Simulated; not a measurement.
**SbH3 (stibine) at HSE06/def2-TZVPP (core potential)**

Aim: the electronic atomisation energy of SbH3 (stibine) at HSE06/def2-TZVPP (core potential), from 3 runs. 

The calculation is run with an electronic-structure code.

36 further runs of the same task are left out: 36 set aside as unsound or not needed.

### 1 The structure to begin with

SbH3: 4 atoms, total charge 0, spin state singlet. SMILES: `[SbH3]`. The coordinates come from a PBE0-D4/def2-TZVP relaxation.

Bond lengths: Sb1–H2 1.707 Å, Sb1–H3 1.707 Å, Sb1–H4 1.707 Å. Angles: H2–Sb1–H3 91.4°, H2–Sb1–H4 91.4°, H3–Sb1–H4 91.4°.

### 2 A single-point energy at HSE06/def2-TZVPP (core potential)

Input file run.yaml:

```yaml
crystal:
  periodic: [false, false, false]
  atoms:
    - {symbol: Sb, position_ang: [0.456300, -0.309800, -0.464500]}
    - {symbol: H, position_ang: [0.843900, 0.072200, 1.153900]}
    - {symbol: H, position_ang: [-1.039100, -0.984400, 0.008900]}
    - {symbol: H, position_ang: [-0.261000, 1.221900, -0.698300]}
basis:
  gaussian:
    orbitals: def2-TZVPP
hamiltonian:
  xc: hse06
accuracy: high
output:
  orbitals: {seedname: orbitals}
```

Run with:

```sh
$ dft run run.yaml --threads 1 --pin off --max-ram 3480MiB --events-out events.jsonl --progress --plain --runs-dir runs
```

Output:

```text
Warning: RAYON_NUM_THREADS=1 ignored (pool sized by the plan → 1); use --threads N
Functional definition: HSE06
  name "HSE06"
  parameter a = 0.25
  parameter omega = 0.11/bohr
  exchange = pbe_x - a*pbe_x_sr(omega) + a*exact_x_sr(omega)
  correlation = pbe_c
1694 factors; integrals over basis functions are off by at most 3.0e-9 eV
80 factors; integrals over basis functions are off by at most 2.3e-9 eV
mean field evaluation 1: about -6585.6107 eV, gradient 9.8e0 eV
mean field evaluation 2: about -6585.7446 eV, gradient 8.8e0 eV
mean field evaluation 4: about -6585.9266 eV, gradient 3.4e-1 eV
mean field evaluation 8: about -6585.9171 eV, gradient 1.8e-3 eV
mean field evaluation 16: about -6585.9171 eV, gradient 1.3e-6 eV
mean field -6585.91708871 eV, -242.0279889152 hartree, gradient 3.4e-8 eV, S^2 0.000000; 0 other end points of the search recorded, 0 dependent functions left out
reference -6585.91709191 eV, -242.0279890326 hartree; 13, 13 occupied and 79, 79 virtual orbitals, 1694 factors
Total energy: -6585.91709191 eV, -242.0279890326 hartree
```

It took 4.2 s on 1 thread of Arm Neoverse V2, shared host; peak memory 0.23 GiB.

### 3 The H atom

Input file job.yaml:

```yaml
crystal:
  periodic: [false, false, false]
  atoms:
    - {symbol: H, position_ang: [0.000000, 0.000000, 0.000000]}
basis:
  gaussian:
    orbitals: def2-TZVPP
magnetization:
  spin_polarized: true
  initial_magnetization: 1
hamiltonian:
  xc: hse06
accuracy: high
```

Run the same way, it converges to -0.50075 Eh (log not shown).

### 4 The Sb atom

Input file in.yaml:

```yaml
crystal:
  periodic: [false, false, false]
  atoms:
    - {symbol: Sb, position_ang: [0.000000, 0.000000, 0.000000]}
basis:
  gaussian:
    orbitals: def2-TZVPP
total_charge: 0
magnetization:
  spin_polarized: true
  initial_magnetization: 3
hamiltonian:
  xc: hse06
accuracy: high
```

Run the same way, it converges to -240.22176 Eh (log not shown).

### 5 Results

At HSE06/def2-TZVPP (core potential):

| quantity | value |
| --- | --- |
| molecule: total energy | -242.02799 Eh |
| molecule: HOMO energy | -7.13 eV |
| molecule: LUMO energy | -0.50 eV |
| molecule: HOMO–LUMO gap | 6.64 eV |
| H atom: total energy | -0.50075 Eh |
| H atom: ⟨S²⟩ | 0.750 |
| Sb atom: total energy | -240.22176 Eh |
| Sb atom: ⟨S²⟩ | 3.751 |
| electronic atomisation energy | 8.272 eV |

**Reading.** Taking the molecule apart into free atoms costs 8.27 eV (191 kcal/mol), before zero-point energy and without spin-orbit coupling.
